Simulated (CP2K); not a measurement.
# GFN1-xTB run of C2H8SSi2 (SMILES C1[SiH2]CS[SiH2]1)

Aim: the vertical electron affinity of C2H8SSi2 at GFN1-xTB, from 2 runs. 

The calculation is run with CP2K 2026.2.

3 further runs of the same task are left out: 3 set aside as unsound or not needed.

**1. The system as given**

C2H8SSi2: 13 atoms, total charge 0, spin state singlet. As SMILES, `C1[SiH2]CS[SiH2]1`. The shape comes from a force field and isn't a relaxed structure. This is one conformer, not always the lowest.

Bond lengths: C1–Si2 1.828 Å, Si2–C3 1.834 Å, C3–S4 1.918 Å, C1–Si5 1.808 Å, S4–Si5 2.172 Å, C1–H6 1.155 Å, C1–H7 1.112 Å, Si2–H8 1.439 Å, Si2–H9 1.448 Å, C3–H10 1.102 Å, C3–H11 1.107 Å, Si5–H12 1.464 Å, Si5–H13 1.509 Å. Some angles: C1–Si2–C3 107.3°, Si2–C1–Si5 103.9°, Si2–C3–S4 108.2°, C3–S4–Si5 97.6°, C1–Si5–S4 106.4°, C1–Si2–H8 111.4°, C1–Si2–H9 108.6°, C3–Si2–H8 110.8°, C3–Si2–H9 110.2°, Si2–C1–H6 111.3°.

**2. The energy at GFN1-xTB**

The input, molecule.pdb:

```
HETATM    1 C    MOL A   1      -0.577   0.826  -0.797  1.00  0.00           C
HETATM    2 Si   MOL A   1      -0.806  -0.912  -0.280  1.00  0.00          SI
HETATM    3 C    MOL A   1       0.016  -1.110   1.348  1.00  0.00           C
HETATM    4 S    MOL A   1       1.624  -0.065   1.339  1.00  0.00           S
HETATM    5 Si   MOL A   1       1.144   1.184  -0.372  1.00  0.00          SI
HETATM    6 H    MOL A   1      -1.305   1.528  -0.240  1.00  0.00           H
HETATM    7 H    MOL A   1      -0.797   1.014  -1.871  1.00  0.00           H
HETATM    8 H    MOL A   1      -2.201  -1.255  -0.192  1.00  0.00           H
HETATM    9 H    MOL A   1      -0.180  -1.772  -1.263  1.00  0.00           H
HETATM   10 H    MOL A   1      -0.591  -0.765   2.201  1.00  0.00           H
HETATM   11 H    MOL A   1       0.314  -2.151   1.580  1.00  0.00           H
HETATM   12 H    MOL A   1       2.071   0.806  -1.440  1.00  0.00           H
HETATM   13 H    MOL A   1       1.308   2.637   0.000  1.00  0.00           H
END
```

The input, job.inp:

```
&GLOBAL
 PROJECT_NAME job
 RUN_TYPE ENERGY
 PRINT_LEVEL MEDIUM
&END GLOBAL

&FORCE_EVAL
 METHOD Quickstep
 &DFT
  CHARGE 0
  MULTIPLICITY 1
  &QS
   METHOD XTB
   EPS_DEFAULT 1.0E-10
   &XTB
    GFN_TYPE 1
    CHECK_ATOMIC_CHARGES F
   &END XTB
  &END QS
  &POISSON
   PERIODIC NONE
   POISSON_SOLVER ANALYTIC
  &END POISSON
  &SCF
   SCF_GUESS ATOMIC
   EPS_SCF 1.0E-07
   MAX_SCF 100
   ADDED_MOS 4
   &DIAGONALIZATION
    ALGORITHM STANDARD
   &END DIAGONALIZATION
   &MIXING
    METHOD BROYDEN_MIXING
    ALPHA 0.2
    NBUFFER 8
   &END MIXING
  &END SCF
  &PRINT
   &MOMENTS
    PERIODIC F
    REFERENCE COM
    MAX_MOMENT 1
   &END MOMENTS
   &MO ON
    ENERGIES T
    OCCUPATION_NUMBERS T
    NDIGITS 6
    &EACH
     QS_SCF 0
    &END EACH
    ADD_LAST NUMERIC
   &END MO
   &HIRSHFELD OFF
   &END HIRSHFELD
  &END PRINT
 &END DFT
 &SUBSYS
  &CELL
   ABC [angstrom] 14.3 14.8 14.1
   PERIODIC NONE
  &END CELL
  &TOPOLOGY
   COORD_FILE_NAME molecule.pdb
   COORD_FILE_FORMAT PDB
   CONN_FILE_FORMAT OFF
   &CENTER_COORDINATES
   &END CENTER_COORDINATES
  &END TOPOLOGY
 &END SUBSYS
&END FORCE_EVAL
```

Run with:

```sh
OMP_NUM_THREADS=1 cp2k.psmp -i job.inp > job.out 2>&1
```

The log of the run:

```text
CP2K| version string:                                       CP2K version 2026.2
[...]
 GLOBAL| Method name                                                        CP2K
[...]
 GLOBAL| Run type                                                         ENERGY
[...]
                             - Atoms:                                         13
[...]
                             - Spherical basis functions:                     51
[...]
 Number of electrons:                                                         30
[...]
     1 NoMix/Diag. 0.20E+00    0.0     0.45015040       -15.9377373057 -1.59E+01
[...]
    50 Broy./Diag. 0.20E+00    0.0     0.00000002       -15.9726728272  5.66E-09
  *** SCF run converged in    50 steps ***
[...]
 TB_DIPOLE| Moment [Debye]         -0.98410283       0.08043112      -0.23203708
 TB_DIPOLE| Derivative [a.u.]       0.00000000       0.00000000       0.00000000
[...]
 ENERGY| Total FORCE_EVAL ( QS ) energy [hartree]            -15.972672827201336
[...]
```

Wall time 0.42 s (1 thread of Arm Neoverse V1, shared host).

**3. The doublet anion, same level**

molecule.pdb is that of step 2.

The input, gas.inp:

```
&GLOBAL
 PROJECT_NAME gas
 RUN_TYPE ENERGY
 PRINT_LEVEL MEDIUM
&END GLOBAL
&FORCE_EVAL
 METHOD Quickstep
 &DFT
  CHARGE -1
  MULTIPLICITY 2
  SPIN_POLARIZED T
  &QS
   METHOD XTB
   EPS_DEFAULT 1.0E-10
   &XTB
    GFN_TYPE 1
    CHECK_ATOMIC_CHARGES F
   &END XTB
  &END QS
  ! isolated system
  &POISSON
   PERIODIC NONE
   POISSON_SOLVER ANALYTIC
  &END POISSON
  ! self-consistent field
  &SCF
   SCF_GUESS ATOMIC
   EPS_SCF 1.0E-07
   MAX_SCF 80
   &DIAGONALIZATION
    ALGORITHM STANDARD
   &END DIAGONALIZATION
   &MIXING
    METHOD BROYDEN_MIXING
    ALPHA 0.3
    NBUFFER 8
   &END MIXING
  &END SCF
  ! extra output
  &PRINT
   &MOMENTS
    PERIODIC F
    REFERENCE COM
    MAX_MOMENT 1
   &END MOMENTS
   &MO ON
    ENERGIES T
    OCCUPATION_NUMBERS T
    NDIGITS 6
    &EACH
     QS_SCF 0
    &END EACH
    ADD_LAST NUMERIC
   &END MO
   &HIRSHFELD OFF
   &END HIRSHFELD
  &END PRINT
 &END DFT
 ! atoms, cell and kinds
 &SUBSYS
  ! vacuum box
  &CELL
   ABC [angstrom] 14.3 14.8 14.1
   PERIODIC NONE
  &END CELL
  &TOPOLOGY
   COORD_FILE_NAME molecule.pdb
   COORD_FILE_FORMAT PDB
   CONN_FILE_FORMAT OFF
   &CENTER_COORDINATES
   &END CENTER_COORDINATES
  &END TOPOLOGY
 &END SUBSYS
&END FORCE_EVAL
```

Run with:

```sh
OMP_NUM_THREADS=1 cp2k.psmp -i gas.inp > gas.out 2>&1
```

The log of the run:

```text
CP2K| version string:                                       CP2K version 2026.2
[...]
 GLOBAL| Method name                                                        CP2K
[...]
 GLOBAL| Run type                                                         ENERGY
[...]
                             - Atoms:                                         13
[...]
                             - Spherical basis functions:                     51
[...]
 Number of electrons:                                                         16
[...]
     1 NoMix/Diag. 0.30E+00    0.0     0.44007569       -16.0190335129 -1.60E+01
[...]
    55 Broy./Diag. 0.30E+00    0.0     0.00000009       -16.1033729059 -1.76E-08
  *** SCF run converged in    55 steps ***
[...]
 TB_DIPOLE| Moment [Debye]         -0.22716841       0.23440697       0.08038656
 TB_DIPOLE| Derivative [a.u.]       0.00000000       0.00000000       0.00000000
[...]
 ENERGY| Total FORCE_EVAL ( QS ) energy [hartree]            -16.103372905855920
[...]
```

Wall time 0.48 s (1 thread of Arm Neoverse V1, shared host).

**4. What came out**

At GFN1-xTB:

| quantity | value |
| --- | --- |
| singlet C2H8SSi2: total energy | -15.97267 Eh |
| singlet C2H8SSi2: dipole moment (from atomic charges alone) | 1.01 D |
| singlet C2H8SSi2: HOMO energy | -11.07 eV |
| singlet C2H8SSi2: LUMO energy | -6.36 eV |
| singlet C2H8SSi2: HOMO–LUMO gap | 4.72 eV |
| singlet C2H8SSi2: dispersion energy | -16.31 kJ/mol |
| doublet anion: total energy | -16.10337 Eh |
| doublet anion: HOMO energy (highest over α and β) | -0.83 eV |
| doublet anion: dispersion energy | -16.31 kJ/mol |
| vertical electron affinity (to the doublet anion) | 3.557 eV |

**Reading.** At fixed nuclei the extra electron is bound by 3.56 eV (343 kJ/mol). A minimal valence basis can't be trusted even for the sign of an electron affinity. xTB total energies overstate such differences by several eV unless an empirical shift is taken off; none is applied here. The dipole (singlet C2H8SSi2) comes from point charges on the atoms alone, without atomic dipoles, so it is partial.
